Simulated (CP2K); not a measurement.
# GFN1-xTB run of CH4ClGeI (SMILES [CH3][GeH]([Cl])[I]), part 2 of 2

CP2K 2026.2. The steps go on from the part before.

## 3. The distorted shape, same level

Contents of job.inp:

```
&GLOBAL
  PROJECT_NAME job
  RUN_TYPE ENERGY_FORCE
  PRINT_LEVEL MEDIUM
&END GLOBAL

&FORCE_EVAL
  METHOD QS
  &DFT
    &QS
      METHOD XTB
      EPS_DEFAULT 1.0E-10
      &XTB
        GFN_TYPE 1
        CHECK_ATOMIC_CHARGES F
      &END XTB
    &END QS
    &POISSON
      PERIODIC NONE
      POISSON_SOLVER ANALYTIC
    &END POISSON
    &SCF
      SCF_GUESS ATOMIC
      EPS_SCF 1.0E-07
      MAX_SCF 80
      ADDED_MOS 4
      &DIAGONALIZATION
        ALGORITHM STANDARD
      &END DIAGONALIZATION
      &MIXING
        METHOD BROYDEN_MIXING
        ALPHA 0.3
        NBUFFER 8
      &END MIXING
      &SMEAR ON
        METHOD FERMI_DIRAC
        ELECTRONIC_TEMPERATURE [K] 300
      &END SMEAR
    &END SCF
    &PRINT
      &MOMENTS
        PERIODIC F
        REFERENCE COM
        MAX_MOMENT 1
      &END MOMENTS
      &MO ON
        ENERGIES T
        OCCUPATION_NUMBERS T
        NDIGITS 6
        &EACH
          QS_SCF 0
        &END EACH
        ADD_LAST NUMERIC
      &END MO
      &HIRSHFELD OFF
      &END HIRSHFELD
    &END PRINT
  &END DFT
  &SUBSYS
    &CELL
      ABC 19.6 20.1 18.9
      PERIODIC NONE
    &END CELL
    &COORD
      SCALED T
      C    0.47665148   0.56465122   0.52246868
      Ge   0.50169133   0.47632226   0.50245862
      Cl   0.59065214   0.45233460   0.56153085
      I    0.40934786   0.39854311   0.53485619
      H    0.46219393   0.57195266   0.57719296
      H    0.51303781   0.60145689   0.50716233
      H    0.43091954   0.57865221   0.49027016
      H    0.51987056   0.47014172   0.42280704
    &END COORD
  &END SUBSYS
  &PRINT
    &FORCES ON
    &END FORCES
  &END PRINT
&END FORCE_EVAL
```

Run with:

```console
OMP_NUM_THREADS=1 cp2k.psmp -i job.inp -o job.out
```

The log of the run:

```text
CP2K| version string:                                       CP2K version 2026.2
 CP2K| Input file name                                                   job.inp

 GLOBAL| Basis set file name                                           BASIS_SET
 GLOBAL| Potential file name                                           POTENTIAL
 GLOBAL| Coordinate file name                                      __STD_INPUT__
 GLOBAL| Method name                                                        CP2K
 GLOBAL| Project name                                                        job
 GLOBAL| Run type                                                   ENERGY_FORCE
 GLOBAL| FFT library                                                       FFTW3
 GLOBAL| Diagonalization library                                       ScaLAPACK
 GLOBAL| Global print level                                               MEDIUM
 GLOBAL| Total number of message passing processes                             1
 GLOBAL| Number of threads for this process                                    1
 GLOBAL| CPU model name                                 Intel(R) Xeon(R) 6975P-C

 CELL| Volume [angstrom^3]:                                          7445.844000
 CELL| Vector a [angstrom]:      19.600     0.000     0.000   |a| =    19.600000
 CELL| Vector b [angstrom]:       0.000    20.100     0.000   |b| =    20.100000
 CELL| Vector c [angstrom]:       0.000     0.000    18.900   |c| =    18.900000
 CELL| Angle (b,c), alpha [degree]:                                    90.000000
 CELL| Angle (a,c), beta  [degree]:                                    90.000000
 CELL| Angle (a,b), gamma [degree]:                                    90.000000
 CELL| Numerically orthorhombic:                                             YES
 CELL| Periodicity                                                          NONE

 GENERATE|  Preliminary Number of Bonds generated:                             0
 GENERATE|  Achieved consistency in connectivity generation.

 xTB| Parameter file                                             xTB1_parameters
 xTB| Basis expansion STO-NG                                                   6
 xTB| Basis expansion STO-NG for Hydrogen                                      4
 xTB| Repulsive pair potential accuracy                               0.1000E-09
 xTB| Repulsive enhancement factor                                      0.000000
 xTB| Halogen interaction potential                                            T
 xTB| Halogen interaction potential cutoff radius                         20.000
 xTB| Nonbonded interactions                                                   F
 xTB| vdW potential type:                                              DFTD3(BJ)
 xTB| D3 Dispersion: Parameter                                         dftd3.dat
 xTB| Huckel constants ks kp kd                        1.850     2.250     2.000
 xTB| Huckel constants ksp k2sh                                  2.080     2.850
 xTB| Mataga-Nishimoto exponent                                            2.000
 xTB| Repulsion potential exponent                                         1.500
 xTB| Coordination number scaling kcn(s) kcn(p) kc     0.006    -0.003    -0.005
 xTB| Electronegativity scaling                                           -0.007
 xTB| Halogen potential scaling kxr kx2                          1.300     0.440
 xTB| SCC mixer:                                                       AUTO
 xTB| tblite accuracy:                                                 1.000E+00
 xTB| tblite SCC mixer damping:                                            0.400
 xTB| tblite SCC mixer iterations:                                           250
 xTB| tblite SCC mixer memory:                                               250
 xTB| tblite SCC mixer solver:                                         GVD
 xTB| tblite SCC mixer omega0:                                         1.000E-02
 xTB| tblite SCC mixer min weight:                                     1.000E+00
 xTB| tblite SCC mixer max weight:                                     1.000E+05
 xTB| tblite SCC mixer weight factor:                                  1.000E-02

 vdW POTENTIAL|                                                   Pair Potential
 vdW POTENTIAL|          DFT-D3 (Version 3.1)
 vdW POTENTIAL|          Potential Form: S. Grimme et al, JCP 132: 154104 (2010)
 vdW POTENTIAL|          BJ Damping: S. Grimme et al, JCC 32: 1456 (2011)
 vdW POTENTIAL|          Cutoff Radius [Bohr]:                             15.00
 vdW POTENTIAL|          s6 Scaling Factor:                               1.0000
 vdW POTENTIAL|          a1 Damping Factor:                               0.6300
 vdW POTENTIAL|          s8 Scaling Factor:                               2.4000
 vdW POTENTIAL|          a2 Damping Factor:                               5.0000
 vdW POTENTIAL|          Cutoff for CN calculation:                   0.1000E-05

 ATOMIC KIND INFORMATION

  1. Atomic kind: C                                     Number of atoms:       1

     Orbital Basis Set                                             Carbon_STO-6G

       Number of orbital shell sets:                                           2
       Number of orbital shells:                                               2
       Number of primitive Cartesian functions:                               12
       Number of Cartesian basis functions:                                    4
       Number of spherical basis functions:                                    4
       Norm type:                                                              2

[... 136 lines left out ...]
  Step     Update method      Time    Convergence         Total energy    Change
[... 51 lines left out ...]
  *** SCF run converged in    49 steps ***

  Core Hamiltonian energy:                                    -14.34932320028991
  Repulsive potential energy:                                   0.08708212053672
  Electronic energy:                                            0.00679090422294
  DFTB3 3rd order energy:                                       0.00067165814458
  Dispersion energy:                                           -0.00345403684991
  Correction for halogen bonding:                               0.00000000000000
  Electronic entropic energy:                                  -0.00000000000000
  Fermi energy:                                                -0.24901109974344

  Total energy:                                               -14.25823255423557
  Total energy (extrapolated to T->0):                        -14.25823255423557

 MULLIKEN POPULATION ANALYSIS

  # Atom   Element   Kind        Atomic population                    Net charge
       1     C          1                 4.173491                     -0.173491
       2     Ge         2                 3.718717                      0.281283
       3     Cl         3                 7.176527                     -0.176527
[... 4 lines of this table left out ...]
       8     H          5                 1.078896                     -0.078896
 # Total charge                          26.000000                     -0.000000

 TB_DIPOLE| Dipole type                                             non-periodic
 TB_DIPOLE| Ref. Point [Bohr]      17.26191278      16.67910361      18.86102984
 TB_DIPOLE| Moment [a.u.]          -0.67900569       0.06965658      -0.14206107
 TB_DIPOLE| Moment [Debye]         -1.72586014       0.17704935      -0.36108318
 TB_DIPOLE| Derivative [a.u.]       0.00000000       0.00000000       0.00000000

 MO| EIGENVALUES AND OCCUPATION NUMBERS
 MO|
 MO|  Index      Eigenvalue [a.u.]        Eigenvalue [eV]             Occupation
 MO|      1              -0.898338             -24.445012               2.000000
 MO|      2              -0.893153             -24.303927               2.000000
 MO|      3              -0.630585             -17.159084               2.000000
[... 13 lines of this table left out ...]
 MO|     17              -0.132267              -3.599159               0.000000
 MO| Sum:                                                              26.000000
 MO| E(Fermi):           -0.249011 a.u.         -6.775937 eV
 MO| Band gap:            0.218584 a.u.          5.947960 eV

 ENERGY| Total FORCE_EVAL ( QS ) energy [hartree]            -14.258232550550238

 FORCES| Atomic forces [hartree/bohr]
 FORCES|   Atom     x               y               z               |f|
 FORCES|      1 -3.12133812E-02  1.99923872E-02 -9.80970101E-03   3.83431995E-02
 FORCES|      2  1.53437283E-02 -1.21377011E-02 -3.36522734E-02   3.89259462E-02
 FORCES|      3  4.83414688E-03 -1.96835207E-03  3.50213358E-03   6.28556486E-03
[... 5 lines of this table left out ...]
 FORCES| Sum    -2.17707796E-16 -7.26415456E-17 -2.08166817E-16
 FORCES| Total atomic force                                       3.09849806E-16

 MEMORY| Estimated peak process memory [MiB]                                 201

 -------------------------------------------------------------------------------
 ----                             MULTIGRID INFO                            ----
 -------------------------------------------------------------------------------
 total grid count     :          6806              cutoff [a.u.]            1.00

 -------------------------------------------------------------------------------
 -                                                                             -
 -                                T I M I N G                                  -
 -                                                                             -
 -------------------------------------------------------------------------------
 SUBROUTINE                       CALLS  ASD         SELF TIME        TOTAL TIME
                                MAXIMUM       AVERAGE  MAXIMUM  AVERAGE  MAXIMUM
 CP2K                                 1  1.0    0.007    0.007    0.188    0.188
 qs_forces                            1  2.0    0.000    0.000    0.096    0.096
 qs_energies                          1  3.0    0.000    0.000    0.093    0.093
 scf_env_do_scf                       1  4.0    0.000    0.000    0.087    0.087
 scf_env_do_scf_inner_loop           49  5.0    0.002    0.002    0.087    0.087
 qs_init_subsys                       1  2.0    0.003    0.003    0.083    0.083
 qs_dispersion_pairpot_init           1  3.0    0.071    0.071    0.071    0.071
 qs_scf_new_mos                      49  6.0    0.001    0.001    0.071    0.071
 cp_dbcsr_plus_fm_fm_t               51  8.0    0.000    0.000    0.040    0.040
 calculate_dm_sparse                 50  7.0    0.000    0.000    0.039    0.039
 dbcsr_multiply_generic              51  9.0    0.001    0.001    0.030    0.030
 eigensolver                         50  7.0    0.003    0.003    0.022    0.022
 make_m2s                           102 10.0    0.005    0.005    0.018    0.018
 cp_fm_syevd                         50  8.0    0.000    0.000    0.016    0.016
 dbcsr_complete_redistribute        153  9.3    0.005    0.005    0.012    0.012
 -------------------------------------------------------------------------------

 -------------------------------------------------------------------------------
```

Run time: 1.1 s. Hardware: 1 thread of Intel Xeon 6975P-C (Granite Rapids), shared host; peak memory 0.19 GiB.

## 4. Results

This closing draws on all 2 parts.

At GFN1-xTB:

| quantity | value |
| --- | --- |
| first shape: total energy | -14.25788 Eh |
| first shape: dipole moment (from atomic charges alone) | 1.78 D |
| first shape: HOMO energy | -11.83 eV |
| first shape: LUMO energy | -5.92 eV |
| first shape: HOMO–LUMO gap | 5.91 eV |
| first shape: dispersion energy | -9.05 kJ/mol |
| first shape: largest force on an atom | 2.216 eV/Å |
| distorted shape: total energy | -14.25823 Eh |
| distorted shape: dipole moment (from atomic charges alone) | 1.77 D |
| distorted shape: HOMO energy | -11.83 eV |
| distorted shape: LUMO energy | -5.88 eV |
| distorted shape: HOMO–LUMO gap | 5.95 eV |
| distorted shape: dispersion energy | -9.07 kJ/mol |
| distorted shape: largest force on an atom | 2.002 eV/Å |
| energy change with the atoms displaced | -0.010 eV |

What this shows: With the atoms displaced the energy falls by 0.01 eV (0.2 kcal/mol). The first shape isn't relaxed at this level, so the change isn't measured from a minimum. The largest force (first shape) is 2.22 eV/Å: the shape isn't a stationary point for this species at this level. The dipole (first shape) comes from point charges on the atoms alone, without atomic dipoles, so it is partial. The dipole (distorted shape) comes from point charges on the atoms alone, without atomic dipoles, so it is partial.
